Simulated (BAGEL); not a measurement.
# SiH4O2 (Si(OH)2H2): HF/6-31G(d) (density fitting with qzvpp-jkfit, spherical functions)

What is the electronic atomisation energy of SiH4O2 (Si(OH)2H2) at HF/6-31G* (density fitting with qzvpp-jkfit, spherical functions)? 

The calculation is run with BAGEL 1.2.2.

18 further runs of the same task are left out: 3 that didn't finish, 15 set aside as unsound or not needed.

## 1. The molecule

SiH4O2: 7 atoms, total charge 0, spin state singlet. SMILES: `[H][Si]([H])(O)O`. Geometry: relaxed at GFN2-xTB. This is one conformer, not always the lowest.

Bond lengths: Si1–O2 1.634 Å, Si1–O4 1.617 Å, O2–H3 0.951 Å, O4–H5 0.954 Å, Si1–H6 1.456 Å, Si1–H7 1.462 Å. Angles: O2–Si1–O4 105.5°, Si1–O2–H3 120.5°, O2–Si1–H6 111.7°, O2–Si1–H7 109.2°, O4–Si1–H6 106.2°, O4–Si1–H7 110.7°, Si1–O4–H5 119.4°, H6–Si1–H7 113.2°.

## 2. A single-point energy at HF/6-31G(d) (density fitting with qzvpp-jkfit, spherical functions)

File input.json:

```json
{ "bagel": [

{
  "title": "molecule",
  "basis": "6-31gs.json",
  "df_basis": "qzvpp-jkfit",
  "angstrom": true,
  "geometry": [
    { "atom": "Si", "xyz": [      -0.252250,       0.063680,      -0.346570 ] },
    { "atom": "O", "xyz": [      -0.197710,       0.044490,       1.286260 ] },
    { "atom": "H", "xyz": [      -0.995730,       0.127050,       1.796570 ] },
    { "atom": "O", "xyz": [       1.284180,      -0.072860,      -0.831830 ] },
    { "atom": "H", "xyz": [       1.933660,      -0.433900,      -0.234220 ] },
    { "atom": "H", "xyz": [      -0.726770,       1.342670,      -0.855030 ] },
    { "atom": "H", "xyz": [      -1.045380,      -1.071130,      -0.815180 ] }
  ]
},

{
  "title": "hf"
},

{
  "title": "print",
  "file": "orbitals.molden",
  "orbitals": true
}

]}
```

The basis set 6-31G* is read from a file made from the Basis Set Exchange's data (not shown).

The run is started by

```bash
$ BAGEL_NUM_THREADS=1 BAGEL input.json > input.out
```

What it wrote:

```text
* using 1 threads per process

  ===============================================================
  ===============================================================

  *** Geometry ***

  { "atom" : "Si", "xyz" : [     -0.476683,      0.120338,     -0.654922 ] },
  { "atom" : "O", "xyz" : [     -0.373618,      0.084074,      2.430679 ] },
  { "atom" : "H", "xyz" : [     -1.881657,      0.240090,      3.395025 ] },
  { "atom" : "O", "xyz" : [      2.426748,     -0.137685,     -1.571931 ] },
  { "atom" : "H", "xyz" : [      3.654088,     -0.819952,     -0.442612 ] },
  { "atom" : "H", "xyz" : [     -1.373396,      2.537279,     -1.615773 ] },
  { "atom" : "H", "xyz" : [     -1.975482,     -2.024142,     -1.540467 ] },

  Number of auxiliary basis functions:      354

  Since a DF basis is specified, we compute 2- and 3-index integrals:
    o Being stored without compression. Storage requirement is 0.008 GB

  Number of basis functions:       54
  Number of electrons      :       34

    * METHOD: MOLECULE                             0.10

  *** RHF ***

  === Nuclear Repulsion ===
   122.2187658215

      * DIIS with orbital gradients will be used.

  === RHF iteration (6-31gs.json) ===
      0       -440.78390684          0.03422872           0.02
      1       -440.94727137          0.02105795           0.02
      2       -441.03986917          0.00165818           0.02
      3       -441.04069430          0.00018626           0.02
      4       -441.04070671          0.00004681           0.02
      5       -441.04070752          0.00002122           0.02
      6       -441.04070765          0.00000537           0.02
      7       -441.04070766          0.00000108           0.02
      8       -441.04070766          0.00000023           0.02
      9       -441.04070766          0.00000008           0.02
     10       -441.04070766          0.00000003           0.02
     11       -441.04070766          0.00000001           0.02
    * SCF iteration converged.

    * Permanent dipole moment:
           (    0.522766,     0.165399,    -0.558915) a.u.

    * METHOD: HF                                   0.32

    * METHOD: PRINT                                0.01

  ===============================================================
```

Run time: 0.68 s. Hardware: 1 thread of Arm Neoverse V2, shared host.

## 3. The H atom at the same level

File calc.json:

```json
{ "bagel": [

{
  "title": "molecule",
  "basis": "6-31gs.json",
  "df_basis": "qzvpp-jkfit",
  "angstrom": "true",
  "geometry": [
    { "atom": "H", "xyz": [       0.000000,       0.000000,       0.000000 ] }
  ]
},

{ "title": "uhf", "nopen": 1 },

{ "title": "print", "file": "orbitals.molden", "orbitals": "true" }

]}
```

The basis set 6-31G* is read from a file made from the Basis Set Exchange's data (not shown).

Run the same way, it converges to -0.49823 Eh (log not shown).

## 4. The O atom at the same level

File job.json:

```json
{ "bagel": [

{
  "title": "molecule",
  "basis": "6-31gs.json",
  "df_basis": "qzvpp-jkfit",
  "angstrom": true,
  "geometry": [
    { "atom": "O", "xyz": [       0.000000,       0.000000,       0.000000 ] }
  ]
},

{ "title": "uhf", "nopen": 2 },

{ "title": "print", "file": "orbitals.molden", "orbitals": true }

]}
```

The basis set 6-31G* is read from a file made from the Basis Set Exchange's data (not shown).

Run the same way, it converges to -74.78316 Eh (log not shown).

## 5. The Si atom

File hf.json:

```json
{ "bagel": [

{
  "title": "molecule",
  "basis": "6-31gs.json",
  "df_basis": "qzvpp-jkfit",
  "angstrom": true,
  "geometry": [
    { "atom": "Si", "xyz": [       0.000000,       0.000000,       0.000000 ] }
  ]
},

{ "title": "uhf", "nopen": 2 },

{ "title": "print", "file": "orbitals.molden", "orbitals": true }

]}
```

The basis set 6-31G* is read from a file made from the Basis Set Exchange's data (not shown).

Run the same way, it converges to -288.83102 Eh (log not shown).

## 6. Summary of results

At HF/6-31G* (density fitting with qzvpp-jkfit, spherical functions):

| quantity | value |
| --- | --- |
| molecule: total energy | -441.04071 Eh |
| molecule: dipole moment | 1.99 D |
| molecule: HOMO energy | -12.04 eV |
| molecule: LUMO energy | 4.24 eV |
| molecule: HOMO–LUMO gap | 16.28 eV |
| H atom: total energy | -0.49823 Eh |
| H atom: dipole moment | 0.00 D |
| H atom: ⟨S²⟩ | 0.750 |
| O atom: total energy | -74.78316 Eh |
| O atom: dipole moment | 0.00 D |
| O atom: ⟨S²⟩ | 2.006 |
| Si atom: total energy | -288.83102 Eh |
| Si atom: dipole moment | 0.00 D |
| Si atom: ⟨S²⟩ | 2.006 |
| electronic atomisation energy | 17.699 eV |

In words: Taking the molecule apart into free atoms costs 17.70 eV (1708 kJ/mol), before zero-point energy and without spin-orbit coupling. Hartree–Fock lacks the correlation of the bonding pairs, which as a rule makes this value much too low; in minimal bases other errors can mask that.
